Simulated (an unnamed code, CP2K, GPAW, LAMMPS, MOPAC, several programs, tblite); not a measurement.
# Cd2SeS from cheap methods to r2SCAN, part 2 of 2

Aim: run Cd2SeS through methods of unlike cost and see what each gets.

Several programs; a static lattice, no spin polarisation.

## Step 6: PBE/SZV (small basis, CP2K 2026.2)

run.inp

```
&GLOBAL
 PROJECT run
 RUN_TYPE ENERGY_FORCE
 PRINT_LEVEL LOW
&END GLOBAL
&FORCE_EVAL
 METHOD QS
 STRESS_TENSOR ANALYTICAL
 &DFT
  BASIS_SET_FILE_NAME BASIS_MOLOPT
  POTENTIAL_FILE_NAME GTH_POTENTIALS
  &QS
   EXTRAPOLATION USE_GUESS
  &END QS
  &MGRID
   CUTOFF 350
   REL_CUTOFF 50
  &END MGRID
  &XC
   &XC_FUNCTIONAL PBE
   &END XC_FUNCTIONAL
  &END XC
  &KPOINTS
   SCHEME MONKHORST-PACK 5 5 5
   SYMMETRY F
   FULL_GRID F
  &END KPOINTS
  &SCF
   ADDED_MOS 10
   EPS_SCF 1e-6
   MAX_SCF 80
   &DIAGONALIZATION
   &END DIAGONALIZATION
   &MIXING
    METHOD BROYDEN_MIXING
    ALPHA 0.3
   &END MIXING
   &SMEAR
    METHOD FERMI_DIRAC
    ELECTRONIC_TEMPERATURE [K] 232
   &END SMEAR
   &PRINT
    &ITERATION_INFO
    &END ITERATION_INFO
   &END PRINT
  &END SCF
  &PRINT
   &BAND_STRUCTURE
    FILE_NAME bands.bs
    ADDED_MOS 6
    &KPOINT_SET
     UNITS B_VECTOR
     SPECIAL_POINT 0.00000000 0.00000000 0.00000000
     NPOINTS 0
    &END KPOINT_SET
    &KPOINT_SET
     UNITS B_VECTOR
     SPECIAL_POINT 0.50000000 0.00000000 0.00000000
     NPOINTS 0
    &END KPOINT_SET
    &KPOINT_SET
     UNITS B_VECTOR
     SPECIAL_POINT 0.33333333 0.33333333 0.00000000
     NPOINTS 0
    &END KPOINT_SET
    &KPOINT_SET
     UNITS B_VECTOR
     SPECIAL_POINT 0.00000000 0.00000000 0.50000000
     NPOINTS 0
    &END KPOINT_SET
    &KPOINT_SET
     UNITS B_VECTOR
     SPECIAL_POINT 0.50000000 0.00000000 0.50000000
     NPOINTS 0
    &END KPOINT_SET
    &KPOINT_SET
     UNITS B_VECTOR
     SPECIAL_POINT 0.33333333 0.33333333 0.50000000
     NPOINTS 0
    &END KPOINT_SET
    &KPOINT_SET
     UNITS B_VECTOR
     SPECIAL_POINT 0.25000000 0.00000000 0.00000000
     NPOINTS 0
    &END KPOINT_SET
    &KPOINT_SET
     UNITS B_VECTOR
     SPECIAL_POINT 0.00000000 0.25000000 0.00000000
     NPOINTS 0
    &END KPOINT_SET
    &KPOINT_SET
     UNITS B_VECTOR
     SPECIAL_POINT 0.00000000 0.00000000 0.25000000
     NPOINTS 0
    &END KPOINT_SET
    &KPOINT_SET
     UNITS B_VECTOR
     SPECIAL_POINT 0.25000000 0.25000000 0.00000000
     NPOINTS 0
    &END KPOINT_SET
    &KPOINT_SET
     UNITS B_VECTOR
     SPECIAL_POINT 0.25000000 0.00000000 0.25000000
     NPOINTS 0
    &END KPOINT_SET
    &KPOINT_SET
     UNITS B_VECTOR
     SPECIAL_POINT 0.00000000 0.25000000 0.25000000
     NPOINTS 0
    &END KPOINT_SET
    &KPOINT_SET
     UNITS B_VECTOR
     SPECIAL_POINT 0.25000000 0.25000000 0.25000000
     NPOINTS 0
    &END KPOINT_SET
   &END BAND_STRUCTURE
  &END PRINT
 &END DFT
 &SUBSYS
  &CELL
   A 4.25054420 0.00000000 0.00000000
   B -2.12527210 3.68107926 0.00000000
   C 0.00000000 0.00000000 6.92942561
  &END CELL
  &COORD
   SCALED
   S 0.66666667 0.33333333 0.00283204
   Se 0.33333333 0.66666667 0.49804850
   Cd 0.66666667 0.33333333 0.63519200
   Cd 0.33333333 0.66666667 0.11392746
  &END COORD
  &KIND S
   BASIS_SET SZV-MOLOPT-SR-GTH
   POTENTIAL GTH-PBE
  &END KIND
  &KIND Se
   BASIS_SET SZV-MOLOPT-SR-GTH
   POTENTIAL GTH-PBE
  &END KIND
  &KIND Cd
   BASIS_SET SZV-MOLOPT-SR-GTH
   POTENTIAL GTH-PBE
  &END KIND
 &END SUBSYS
 &PRINT
  &STRESS_TENSOR
  &END STRESS_TENSOR
  &FORCES
  &END FORCES
 &END PRINT
&END FORCE_EVAL
```

Command:

```bash
cp2k.psmp -i run.inp
```

Standard output (excerpt; [...] marks lines left out):

```text
[...]
 CP2K| version string:                                       CP2K version 2026.2
[...]
                             - Atoms:                                          4
[...]
                             - Spherical basis functions:                     26
[...]
 Number of electrons:                                                         36
[...]
     1 NoMix/Diag. 0.30E+00     1.23087452      -111.7020608649 -1.12E+02
[...]
    14 Broy./Diag. 0.30E+00     0.00000056      -111.7879517938  4.59E-06
  *** SCF run converged in    14 steps ***
[...]
  Overlap energy of the core charge distribution:               0.00000000189112
  Self energy of the core charge distribution:               -191.80721808282851
  Core Hamiltonian energy:                                     58.74641352222424
  Hartree energy:                                              38.96296575291533
  Exchange-correlation energy:                                -17.69011298804071
  Electronic entropic energy:                                  -0.00000000000082
  Fermi energy:                                                 0.14236781396158
  Total energy:                                              -111.78795179383935
  Total energy (extrapolated to T->0):                       -111.78795179383894
[...]
 ENERGY| Total FORCE_EVAL ( QS ) energy [hartree]           -111.787950416829958
 FORCES| Atomic forces [hartree/bohr]
 FORCES|   Atom     x               y               z               |f|
 FORCES|      1 -4.02030717E-09  2.74358632E-08  1.10622729E-04   1.10622733E-04
 FORCES|      2  5.70971255E-09  8.90777923E-07 -2.00567970E-03   2.00567990E-03
 FORCES|      3 -3.34832236E-09 -1.29697254E-06  1.06948047E-02   1.06948048E-02
 FORCES|      4  1.36700867E-09  3.78918630E-07 -8.72107238E-03   8.72107239E-03
 FORCES| Sum    -2.91908300E-10  1.59879625E-10  7.86753615E-05
 FORCES| Total atomic force                                       7.86753615E-05
[...]
```

Gap 0.83 eV; pressure 2.4 GPa.

Further single points at scaled volumes (the reference cell, shape and fractional coordinates held; logs not shown):

```csv
volume (Å³/atom),"energy (meV/atom, from the lowest)"
23.85,158.1
25.48,52.4
27.11,5.2
28.73,0.0
30.36,25.5
```

A third-order Birch-Murnaghan fit gives V₀ = 28.14 Å³ an atom and B₀ = 58 GPa, with shape and fractional coordinates held.

## Step 7: coarse PBE (low cutoff and mesh, the unnamed code)

input.yaml

```yaml
crystal:
  lattice:
    - [4.2505442041, 0.0, 0.0]
    - [-2.125272102, 3.6810792606, 0.0]
    - [0.0, 0.0, 6.9294256128]
  atoms:
    - { symbol: S, position: [0.6666666667, 0.3333333333, 0.0028320381] }
    - { symbol: Se, position: [0.3333333333, 0.6666666667, 0.4980485034] }
    - { symbol: Cd, position: [0.6666666667, 0.3333333333, 0.6351919995] }
    - { symbol: Cd, position: [0.3333333333, 0.6666666667, 0.1139274592] }
kpoints:
  mp_grid: { grid: [6, 6, 2] }
  band_path:
    path:
      - [0.0, 0.0, 0.0]
      - [0.5, 0.0, 0.0]
      - [0.3333333333, 0.3333333333, 0.0]
      - [0.0, 0.0, 0.5]
      - [0.5, 0.0, 0.5]
      - [0.3333333333, 0.3333333333, 0.5]
    npoints: 1
hamiltonian:
  xc: pbe
scf:
  occupations: { method: fermi_dirac, width: 0.02 }
  n_extra_bands: 5
output:
  forces: true
  stress: true
  eigenvalues: true
basis:
  ecutwfc: 260
```

Command:

```bash
dft run input.yaml --threads 2 --pin off --max-ram 2764MiB --backend cpu --events-out ev --progress --plain --runs-dir out
```

Standard output (excerpt; [...] marks lines left out):

```text
Warning: basis.ecutwfc = 260 eV is below the records' recommended 420 eV, and the density's cutoff is lower with it unless basis.ecutrho_ratio is high enough to keep the records' density cutoff: compare with a run at a higher cutoff
Warning: RAYON_NUM_THREADS=2 ignored (pool sized by the plan → 2); use --threads N
scf.n_extra_bands = 5 over 31 filled bands (N_el = 62.0): the run solves 36 bands
[...]
Pseudopotentials: kind: paw
Pseudopotential: S, paw, valence charge 6, recommended cutoff 420 eV (normal), S.paw
Pseudopotential: Se, paw, valence charge 16, recommended cutoff 420 eV (normal), Se.paw
Pseudopotential: Cd, paw, valence charge 20, recommended cutoff 420 eV (normal), Cd.paw
Functional definition: PBE
[...]
Crystal: 4 atoms, lattice volume = 108.422 Å³
Basis set: ecut = 260 eV, 1039 PW (Γ), exchange–correlation on 48×48×80 points (8 copies of the dense FFT grid, shifted against one another)
Bands: 36, of which v1, the nominal top of the filled ones, is band 31 counted from 1 (30 counted from 0)
Symmetry: 6 space group operations
Space group: P3m1 (ITA 156), of the structure as read, at distance tolerance 4.8e-5 Å
k-points: 14 of 72 (time reversal used)
[...]
SCF iter   1: F=—  HF=-22880.419974 eV  |F-HF|=—  |Δ(HF+E_count)|=         —  Δρ=1.73e-2  dr2=1.18e-1  ethr=1.77e-3  ⟨swp⟩=6.3  Hψ=1834  notcnv=0
[...]
SCF iter   7: F=-22880.336993 eV  HF=-22880.336993 eV  |F-HF|=8.44e-8  |Δ(HF+E_count)|=   3.94e-7  Δρ=7.40e-6  dr2=8.83e-8  ethr=1.61e-10  ⟨swp⟩=5.7  Hψ=2059  notcnv=0
[...]
NSCF: frozen V_eff on 6 k-points
SCF converged after 7 iterations
Free energy (F): -22880.336993 eV
[...]
E sigma→0 (E₀):  -22880.336993 eV
Fermi energy:    7.350872 eV
[...]
--- Forces (eV/Å), atoms counted from 1 ---
  atom   1  S     -0.00000000     0.00000000     0.01472389
  atom   2  Se     0.00000000     0.00000000    -0.00501704
  atom   3  Cd    -0.00000000    -0.00000000    -0.00480668
  atom   4  Cd     0.00000000     0.00000000    -0.00493810
[...]
--- Stress (GPa, compression-positive) ---
        1.536462      -0.000000       0.000000
       -0.000000       1.536462       0.000000
        0.000000       0.000000       1.564672
  P = ⅓ Tr σ = 1.5459 GPa (15.459 kbar)
--- Band table (eV; the first three rows and the last of 14) ---
[...]
```

Run time: 1.5 s. Hardware: 2 threads of Arm Neoverse V2, shared host; peak memory 0.3 GiB.

Gap 0.76 eV; pressure 1.5 GPa.

Further single points at scaled volumes (the reference cell, shape and fractional coordinates held; logs not shown):

```
volume (Å³/atom)  energy (meV/atom, from the lowest)
           24.94                                60.5
           26.02                                25.3
           27.11                                 0.0
           28.19                                 0.8
           29.27                                 3.4
           30.36                                27.6
```

No fit is made from these points.

## Step 8: r2SCAN (plane waves, the unnamed code)

Edit input.yaml of step 7 so:

```diff
@@ -11,3 +11,3 @@
 kpoints:
-  mp_grid: { grid: [6, 6, 2] }
+  mp_grid: { grid: [12, 12, 4] }
   band_path:
@@ -22,5 +22,5 @@
 hamiltonian:
-  xc: pbe
+  xc: r2scan
 scf:
-  occupations: { method: fermi_dirac, width: 0.02 }
+  occupations: { method: fixed }
   n_extra_bands: 5
@@ -30,3 +30 @@
   eigenvalues: true
-basis:
-  ecutwfc: 260
```

Command:

```bash
dft run input.yaml --threads 2 --pin off --max-ram 2764MiB --backend cpu --events-out ev --progress --plain --runs-dir out
```

Standard output (excerpt; [...] marks lines left out):

```text
Warning: RAYON_NUM_THREADS=2 ignored (pool sized by the plan → 2); use --threads N
scf.n_extra_bands = 5 over 31 filled bands (N_el = 62.0): the run solves 36 bands
[...]
[... 1 set-up line as earlier in the session ...]
Pseudopotential: S, paw, valence charge 6, recommended cutoff 500 eV (meta_gga), S.paw
Pseudopotential: Se, paw, valence charge 16, recommended cutoff 500 eV (meta_gga), Se.paw
Pseudopotential: Cd, paw, valence charge 20, recommended cutoff 500 eV (meta_gga), Cd.paw
Functional definition: r2SCAN
[...]
Crystal: 4 atoms, lattice volume = 108.422 Å³
Basis set: ecut = 500 eV, 2767 PW (Γ), exchange–correlation on 128×128×216 points (64 copies of the dense FFT grid, shifted against one another)
Bands: 36, of which v1, the nominal top of the filled ones, is band 31 counted from 1 (30 counted from 0)
[... 2 set-up lines as earlier in the session ...]
[...]
SCF iter   1: F=—  HF=-22923.402491 eV  |F-HF|=—  |Δ(HF+E_count)|=         —  Δρ=5.61e-3  dr2=2.13e-2  dr2_τ=3.10e-2  ethr=1.77e-3  ⟨swp⟩=5.0  Hψ=7982  notcnv=0  defer=202
[...]
SCF iter   7: F=-22923.421968 eV  HF=-22923.421968 eV  |F-HF|=3.30e-8  |Δ(HF+E_count)|=   1.70e-7  Δρ=6.51e-6  dr2=6.28e-8  dr2_τ=2.71e-9  ethr=1.61e-10  ⟨swp⟩=9.2  Hψ=12301  notcnv=0
[...]
NSCF: frozen V_eff on 6 k-points
SCF converged after 7 iterations
Free energy (F): -22923.421968 eV
[...]
E sigma→0 (E₀):  -22923.421968 eV
Fermi energy:    6.698218 eV
[...]
--- Forces (eV/Å), atoms counted from 1 ---
  atom   1  S     -0.00000000    -0.00000000     0.00219092
  atom   2  Se     0.00000000     0.00000000     0.00219118
  atom   3  Cd    -0.00000000     0.00000000    -0.00409931
  atom   4  Cd     0.00000000     0.00000000    -0.00035241
[...]
--- Stress (GPa, compression-positive) ---
       -0.046827       0.000000       0.000000
       -0.000000      -0.046827      -0.000000
        0.000000      -0.000000      -0.019190
  P = ⅓ Tr σ = -0.0376 GPa (-0.376 kbar)
--- Band table (eV; the first three rows and the last of 69) ---
[...]
```

Wall time 28 s (2 threads of Arm Neoverse V2, shared host); peak memory 0.67 GiB.

Gap 1.22 eV; pressure 0.0 GPa.

An earlier relaxation at this level, not shown, gives 27.11 Å³ an atom.

Further single points at scaled volumes (its own cell, shape and fractional coordinates held; logs not shown):

```
volume (Å³/atom)  energy (meV/atom, from the lowest)
           25.48                                18.6
           26.29                                 4.3
           27.11                                 0.0
           27.92                                 4.2
           28.73                                15.5
```

A third-order Birch-Murnaghan fit gives V₀ = 27.09 Å³ an atom and B₀ = 56 GPa, with shape and fractional coordinates held.

## Step 9: All methods side by side

Run the same way but not shown above: CdTeZnSeHgS0.sw, PM7, GFN1-xTB (tblite), GLLB-SC, PBE.

Gap and time are those of the single point on the reference cell; the volume comes from each method's relaxation, or else from its energy curve; the modulus is at fixed shape. Times are rough (shared host). GLLB-SC's gap includes its derivative discontinuity.

| method | kind | gap (eV) | volume (Å³/atom) | B₀ (GPa) | atoms computed | CPU time |
| --- | --- | --- | --- | --- | --- | --- |
| CdTeZnSeHgS0.sw | force field | – | 26.23 | 57 | 4 | – |
| PM6 | semi-empirical | 2.20 | – | – | 72 | – |
| PM7 | semi-empirical | 5.13 | 28.71 | 106 | 72 | – |
| GFN1-xTB (tblite) | tight binding | 0.00 | 28.55 | 40 | 72 | – |
| GFN2-xTB (tblite) | tight binding | 1.28 | 29.42 | 25 | 72 | – |
| PBE/DZVP | small basis | 0.73 | 28.35 | 48 | 4 | – |
| PBE/single-zeta | small basis | 0.77 | – | – | 4 | – |
| PBE/SZV | small basis | 0.83 | 28.14 | 58 | 4 | – |
| coarse PBE | low cutoff and mesh | 0.76 | – | – | 4 | 2.9 s |
| GLLB-SC | model potential | 1.72 | – | – | 4 | – |
| PBE | plane waves | 0.75 | 27.85 | 49 | 4 | 23 s |
| r2SCAN | plane waves | 1.22 | 27.11 | 56 | 4 | 55 s |

## Step 10: Results

The summary covers parts 1 to 2.

| quantity | value |
| --- | --- |
| r2SCAN | gap 1.22 eV, 27.11 Å³/atom, B₀ 56 GPa |
| gap: nearest and farthest of the other methods | GFN2-xTB (tblite) (+0.06 eV), PM7 (+3.92 eV) |
| volume: nearest and farthest of the other methods | CdTeZnSeHgS0.sw (-3.2 %), GFN2-xTB (tblite) (+8.5 %) |
| bulk modulus: nearest and farthest of the other methods | CdTeZnSeHgS0.sw (+3 %), PM7 (+90 %) |

Among the 9 methods compared for the gap (full PBE left aside), GFN2-xTB (tblite) is nearest to r2SCAN and PM7 farthest. Among the 6 methods compared for the volume (full PBE left aside), CdTeZnSeHgS0.sw is nearest to r2SCAN and GFN2-xTB (tblite) farthest. For the bulk modulus, of the 6 methods compared (full PBE left aside), CdTeZnSeHgS0.sw comes nearest to r2SCAN and PM7 is farthest. Classical potentials are fitted to lattice constants of common crystals, so a close volume there is built in, not predicted. A minimal basis or a coarse cutoff and mesh shifts results by its own error, so closeness to r2SCAN can be chance. Cluster runs see only the k-points that fold onto the zone centre, so their gaps can miss the band edges. GLLB-SC is compared with its derivative discontinuity added. No volume is given for PM6, PBE/single-zeta, coarse PBE, which can hide a larger miss. GFN1-xTB (tblite) disagrees with r2SCAN even on whether there is a gap. r2SCAN is a yardstick, not the truth: it usually gives gaps below the measured ones.
